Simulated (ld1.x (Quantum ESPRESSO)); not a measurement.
# Os: generating and testing a PAW potential, part 2 of 2

Aim: build the potential from the settings below, then test how well it stands in for the atom: other configurations, scattering, ghost states and the plane-wave cutoff that it needs.

ld1.x (Quantum ESPRESSO) 7.5; PBEsol, scalar-relativistic. Earlier steps stand in the parts before.

## Step 3: Configuration tests

File Os.test.in:

```
 &input
   title='Os', zed=76., rel=1, dft='PBESOL', iswitch=2,
   config='[Xe] 4f14 5d6 6s2 6p0'
 /
 &test
   file_pseudo='Os.UPF', nconf=8,
   configts(1)='5p6 5d6 6s2 6p0',
   configts(2)='5p6 5d6 6s1 6p0',
   configts(3)='5p6 5d6 6s0 6p0',
   configts(4)='5p6 5d5 6s0 6p0',
   configts(5)='5p6 5d6 6s1 6p1',
   configts(6)='5p6 5d4 6s0 6p0',
   configts(7)='5p6 5d6.5 6s1.5 6p0',
   configts(8)='5p6 5d7 6s0 6p0'
 /
```

Launch:

```
$ ld1.x < Os.test.in > Os.test.out
```

Os.test.out, the pseudopotential blocks, each with the warnings that came before it:

```text
     ---------------------- Testing the pseudopotential ----------------------

     Os
     scalar relativistic calculation

     atomic number is 76.00   valence charge is 14.00
     dft =SLA  PW   PSX  PSC   lsd =0 sic =0 latt =0  beta=0.20 tr2=1.0E-14
     mesh =1275 r(mesh) =  98.91557 xmin = -7.00 dx = 0.01250

     n l     nl             e AE (Ry)        e PS (Ry)    De AE-PS (Ry)
     2 1     5P   1( 6.00)       -3.73822       -3.73823        0.00000
     3 2     5D   1( 6.00)       -0.46198       -0.46198        0.00000
     1 0     6S   1( 2.00)       -0.45476       -0.45476        0.00000
     3 1     6P   1( 0.00)       -0.09062       -0.09062       -0.00000

     eps = 2.3E-16  iter =  4

     Etot =  -34497.821361 Ry,  -17248.910680 Ha, -469366.770844 eV
     Etotps =  -773.975693 Ry,    -386.987846 Ha,  -10530.475758 eV

     Ekin =     249.933764 Ry,     124.966882 Ha,    3400.522101 eV
     Encl =    -465.301062 Ry,    -232.650531 Ha,   -6330.743459 eV
     Ehrt =     107.823036 Ry,      53.911518 Ha,    1467.007138 eV
     Ecxc =    -666.431431 Ry,    -333.215715 Ha,   -9067.261538 eV
     (Ecc =     -55.599148 Ry,     -27.799574 Ha,    -756.464943 eV)

     ---------------------- End of pseudopotential test ----------------------

     ---------------------- Testing the pseudopotential ----------------------

     Os
     [...]
     n l     nl             e AE (Ry)        e PS (Ry)    De AE-PS (Ry)
     2 1     5P   1( 6.00)       -4.33293       -4.33249       -0.00044
     3 2     5D   1( 6.00)       -1.04243       -1.04241       -0.00002
     1 0     6S   1( 1.00)       -0.96931       -0.96927       -0.00004
     3 1     6P   1( 0.00)       -0.51879       -0.51875       -0.00003

     eps = 7.4E-15  iter = 11

     Etot =  -34497.114030 Ry,  -17248.557015 Ha, -469357.147125 eV
     Etotps =  -773.268121 Ry,    -386.634061 Ha,  -10520.848757 eV
     dEtot_ae =       0.707330 Ry
     dEtot_ps =       0.707571 Ry,   Delta E=      -0.000241 Ry

     [...]
     ---------------------- End of pseudopotential test ----------------------

     ---------------------- Testing the pseudopotential ----------------------

     Os
     [...]
     n l     nl             e AE (Ry)        e PS (Ry)    De AE-PS (Ry)
     2 1     5P   1( 6.00)       -5.00198       -5.00141       -0.00057
     3 2     5D   1( 6.00)       -1.68717       -1.68723        0.00006
     1 0     6S   1( 0.00)       -1.52758       -1.52748       -0.00010
     3 1     6P   1( 0.00)       -1.00186       -1.00188        0.00002

     eps = 1.9E-15  iter =  9

     Etot =  -34495.868979 Ry,  -17247.934490 Ha, -469340.207344 eV
     Etotps =  -772.022749 Ry,    -386.011375 Ha,  -10503.904613 eV
     dEtot_ae =       1.952381 Ry
     dEtot_ps =       1.952943 Ry,   Delta E=      -0.000562 Ry

     [...]
     ---------------------- End of pseudopotential test ----------------------

     ---------------------- Testing the pseudopotential ----------------------

     Os
     [...]
     n l     nl             e AE (Ry)        e PS (Ry)    De AE-PS (Ry)
     2 1     5P   1( 6.00)       -5.97622       -5.98113        0.00491
     3 2     5D   1( 5.00)       -2.57362       -2.57574        0.00212
     1 0     6S   1( 0.00)       -2.23323       -2.23382        0.00059
     3 1     6P   1( 0.00)       -1.61084       -1.61289        0.00205

     eps = 2.0E-15  iter =  9

     Etot =  -34493.746456 Ry,  -17246.873228 Ha, -469311.328938 eV
     Etotps =  -769.898938 Ry,    -384.949469 Ha,  -10475.008682 eV
     dEtot_ae =       4.074905 Ry
     dEtot_ps =       4.076755 Ry,   Delta E=      -0.001850 Ry

     [...]
     ---------------------- End of pseudopotential test ----------------------

     ---------------------- Testing the pseudopotential ----------------------

     Os
     [...]
     n l     nl             e AE (Ry)        e PS (Ry)    De AE-PS (Ry)
     2 1     5P   1( 6.00)       -3.87099       -3.87058       -0.00040
     3 2     5D   1( 6.00)       -0.58361       -0.58353       -0.00008
     1 0     6S   1( 1.00)       -0.54409       -0.54409       -0.00000
     3 1     6P   1( 1.00)       -0.15556       -0.15555       -0.00001

     eps = 1.5E-15  iter = 12

     Etot =  -34497.444989 Ry,  -17248.722495 Ha, -469361.650049 eV
     Etotps =  -773.599210 Ry,    -386.799605 Ha,  -10525.353458 eV
     dEtot_ae =       0.376371 Ry
     dEtot_ps =       0.376482 Ry,   Delta E=      -0.000111 Ry

     [...]
     ---------------------- End of pseudopotential test ----------------------

     Warning: n=2, l=1 expected 0 nodes, found 1
     ---------------------- Testing the pseudopotential ----------------------

     Os
     [...]
     n l     nl             e AE (Ry)        e PS (Ry)    De AE-PS (Ry)
     2 1     5P   1( 6.00)       -7.04003       -7.05466        0.01463  !
     3 2     5D   1( 4.00)       -3.54198       -3.54894        0.00695  !
     1 0     6S   1( 0.00)       -2.99906       -3.00185        0.00280
     3 1     6P   1( 0.00)       -2.28513       -2.29315        0.00802  !

     eps = 9.4E-15  iter =  8

     Etot =  -34490.695567 Ry,  -17245.347783 Ha, -469269.819483 eV
     Etotps =  -766.843078 Ry,    -383.421539 Ha,  -10433.431596 eV
     dEtot_ae =       7.125794 Ry
     dEtot_ps =       7.132614 Ry,   Delta E=      -0.006821 Ry

     [...]
     ---------------------- End of pseudopotential test ----------------------

     ---------------------- Testing the pseudopotential ----------------------

     Os
     [...]
     n l     nl             e AE (Ry)        e PS (Ry)    De AE-PS (Ry)
     2 1     5P   1( 6.00)       -3.65427       -3.65336       -0.00092
     3 2     5D   1( 6.50)       -0.40277       -0.40268       -0.00009
     1 0     6S   1( 1.50)       -0.42757       -0.42760        0.00003
     3 1     6P   1( 0.00)       -0.07941       -0.07940       -0.00000

     eps = 1.8E-15  iter = 11

     Etot =  -34497.816992 Ry,  -17248.908496 Ha, -469366.711412 eV
     Etotps =  -773.971160 Ry,    -386.985580 Ha,  -10530.414091 eV
     dEtot_ae =       0.004368 Ry
     dEtot_ps =       0.004532 Ry,   Delta E=      -0.000164 Ry

     [...]
     ---------------------- End of pseudopotential test ----------------------

     ---------------------- Testing the pseudopotential ----------------------

     Os
     [...]
     n l     nl             e AE (Ry)        e PS (Ry)    De AE-PS (Ry)
     2 1     5P   1( 6.00)       -4.14170       -4.13888       -0.00282
     3 2     5D   1( 7.00)       -0.90210       -0.90175       -0.00035
     1 0     6S   1( 0.00)       -0.89438       -0.89439        0.00001
     3 1     6P   1( 0.00)       -0.47209       -0.47195       -0.00013

     eps = 1.2E-15  iter = 10

     Etot =  -34497.153992 Ry,  -17248.576996 Ha, -469357.690832 eV
     Etotps =  -773.307629 Ry,    -386.653815 Ha,  -10521.386294 eV
     dEtot_ae =       0.667369 Ry
     dEtot_ps =       0.668063 Ry,   Delta E=      -0.000695 Ry

     [...]
     ---------------------- End of pseudopotential test ----------------------
```

The tests as a table, with energies relative to 5p6 5d6 6s2 6p0. A star marks tests that logged a warning. The frozen-core shift comes from a second all-electron run, not shown, with the core orbitals held at their reference shape; it is that run's ΔE less the relaxed one.

| valence configuration | charge | ΔE all-electron (eV) | error AE − PS (meV) | frozen-core shift (meV) |
| --- | --- | --- | --- | --- |
| 5p6 5d6 6s1 6p0 | +1 | 9.624 | -3.3 | +3.6 |
| 5p6 5d6 6s0 6p0 | +2 | 26.563 | -7.6 | +9.3 |
| 5p6 5d5 6s0 6p0 | +3 | 55.442 | -25 | +22 |
| 5p6 5d6 6s1 6p1 | 0 | 5.121 | -1.5 | +1.4 |
| 5p6 5d4 6s0 6p0 * | +4 | 96.951 | -93 | +83 |
| 5p6 5d6.5 6s1.5 6p0 | 0 | 0.059 | -2.2 | +3.7 |
| 5p6 5d7 6s0 6p0 | +1 | 9.080 | -9.5 | +15 |

## Step 4: Logarithmic derivatives

Taken from the files of the generation run. The phase is arctan(r·u′/u) with u = r·R, unwrapped, with energies in Ry. A pole is an energy at which the radial function vanishes at the test radius. The pseudo phase is shifted by a multiple of π to meet the all-electron one at the reference energy. Levels narrower than the energy grid can be missing from the poles. The last column is the largest difference on the grid between −1 and +1 Ry.

| channel | radius (bohr) | reference (Ry) | poles AE | poles PS | window around the reference with phases within 0.05 rad (Ry) | largest difference near zero (rad) |
| --- | --- | --- | --- | --- | --- | --- |
| s | 2.69 | -0.45 | 1.62 | -2.51, 1.62 | -2.5 to 4.5 | 0.000 |
| p | 2.69 | -0.09 | -3.69, 3.25 | -3.69, 3.00 | below 4.1 | 0.010 |
| d | 2.69 | -0.46 | -0.04 | -0.04, 4.41 | below 2.2 | 0.000 |

Phases (rad) along the scan:

```
E (Ry)    p AE    p PS    s AE    s PS
 -6.00   1.406   1.406   1.407   4.545
 -5.48   1.396   1.395   1.396   4.535
 -4.96   1.382   1.381   1.384   4.524
 -4.44   1.359   1.359   1.369   4.510
 -3.92   1.245   1.244   1.351   4.492
 -3.40  -1.736  -1.737   1.328   4.468
 -2.88  -1.784  -1.785   1.295   4.435
 -2.36  -1.819  -1.820   1.246   1.248
 -1.84  -1.861  -1.861   1.164   1.164
 -1.32  -1.921  -1.921   0.993   0.993
 -0.80  -2.022  -2.022   0.490   0.490
 -0.28  -2.232  -2.232  -0.703  -0.703
  0.24  -2.808  -2.809  -1.252  -1.252
  0.76  -3.849  -3.859  -1.437  -1.437
  1.28  -4.335  -4.346  -1.529  -1.529
  1.80  -4.520  -4.533  -1.590  -1.590
  2.32  -4.615  -4.630  -1.638  -1.638
  2.84  -4.676  -4.695  -1.683  -1.685
  3.36  -4.721  -4.748  -1.734  -1.738
  3.88  -4.759  -4.799  -1.800  -1.813
  4.40  -4.796  -4.862  -1.907  -1.947
  4.92  -4.835  -4.959  -2.129  -2.301
```

## Step 5: Cutoff and ghost test in a Bessel basis

A separate test, outside the generator: the pseudo-atom's Hamiltonian at the reference potential is diagonalised in spherical Bessel functions j_l(qr) that vanish at 20 bohr, with q² up to the cutoff.

All-electron valence levels (Ry): 6s -0.4548, 5p -3.7382, 6p -0.0906, 5d -0.4620. The lowest levels of each channel (Ry) by cutoff; the last column sums, over occupied levels, occupation times the distance from the level at 400 Ry. A positive value at high cutoff is not a bound level.

```
cutoff (Ry)     s #1     s #2     p #1     p #2     d #1    f #1  Σ f·Δε (mRy)
          8  -0.4548   0.0071  -3.4154  -0.0867  -0.0118  0.1133        4637.8
         12  -1.0498  -0.4547  -3.7237  -0.0905  -0.1721  0.1133        1826.7
         15  -1.7114  -0.4547  -3.7374  -0.0905  -0.2851  0.1133        1065.9
         21  -2.4025  -0.4548  -3.7378  -0.0906  -0.4484  0.1133          84.6
         30  -2.4997  -0.4548  -3.7382  -0.0906  -0.4615  0.1133           3.1
         40  -2.5038  -0.4548  -3.7382  -0.0906  -0.4618  0.1133           1.4
         45  -2.5038  -0.4548  -3.7382  -0.0906  -0.4619  0.1133           0.6
         55  -2.5045  -0.4548  -3.7382  -0.0906  -0.4620  0.1133           0.2
        400  -2.5053  -0.4548  -3.7382  -0.0906  -0.4620  0.1133           0.0
```

The sum stays within 10 mRy from 30 Ry and within 1 mRy from 45 Ry. The sum leaves out empty levels, which can need more. Ghost test: ghost state, bound below the all-electron valence or empty levels of the same l: s at -34.1 eV.

## Step 6: Outcome

The summary covers parts 1 to 2.

| quantity | value |
| --- | --- |
| cutoffs for 10 and 1 mRy, occupied levels | 30 Ry and 45 Ry |
| bound ghosts | s at -34.09 eV |
| largest test error (AE − PS) | -93 meV, for 5p6 5d4 6s0 6p0 (this test logged a warning) |
| largest phase difference near zero energy, channels read | 0.010 rad |
| lowest eigenvalue of the overlap (Bessel basis) | 0.352 (s) |
| density cutoff estimated by the generator | 135 Ry |

**Reading.** It has a bound ghost (s), a state that the atom doesn't have, and that rules the file out. The worst unpolarised test, 5p6 5d4 6s0 6p0, is off by 93 meV on 97.0 eV; by total energies transferability rates as fair. The potential is soft on the atom at that tolerance: the looser tolerance needs 30 Ry. The slowest occupied level is 5d: taken alone it needs 30 Ry to come within 1 mRy, against 15 Ry for 5p. Near zero energy the phases of the channels with partial waves agree within 0.010 rad. The pseudo curves have a pole with no partner nearby in the atom's: s at -2.51 Ry. Note that the frozen 4f shell (-52 eV) lies hardly deeper, if at all, than the valence 5p shell (-51 eV).

The calculation behind this took 2.9 s of wall time on one thread of Arm Neoverse V2. The machine was shared, so the time is rough.
